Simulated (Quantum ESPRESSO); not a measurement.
## LiTi: single point with PBE

LiTi:

```xyz
4
Lattice="3.3802 0.0000 0.0000 -1.6901 2.9274 0.0000 0.0000 0.0000 4.4878" Properties=species:S:1:pos:R:3 pbc="T T T"
Li    0.0000    0.0000    0.0000
Li    0.0000    0.0000    2.2439
Ti    0.0000    1.9516    1.1220
Ti    1.6901    0.9758    3.3659
```

The cell was built by a generator and needn't be a form met in nature.

```
Program             : Quantum ESPRESSO 7.5
Task                : single point
Functional          : PBE
Potentials or basis : SSSP 1.3 efficiency PBE
Cutoff              : 748 eV
Density cutoff      : 5987 eV
k mesh              : 9 × 9 × 6
Occupations         : fermi-dirac, width 0.05 eV
Spin                : no spin polarisation
Mixing beta         : 0.5
Most SCF iterations : 120
SCF threshold       : 8e-10 Ry
```

```
Pressure               : 47.1 GPa
Band gap on the k mesh : none (metal or under the smearing width)
```

Stress tensor (GPa, compression positive):
```
52.68  0.00  0.00
 0.00 52.68  0.00
 0.00  0.00 35.80
```

Levels at points of the mesh, in eV from the Fermi level:
```
            k point  band 13  band 14  band 15  band 16  band 17  band 18
 (0.00, 0.00, 0.00)    -0.29    -0.29     0.97     0.97     1.24     1.24
(0.00, 0.00, -0.50)    -0.27    -0.27    -0.27    -0.27     0.96     0.96
```

Run time: 33 s on 1 thread of Intel(R) Xeon(R) Platinum 8488C (Sapphire Rapids) (shared host), peak memory 0.23 GiB.

Caveat: the pressure on the cell as given is tens of GPa.
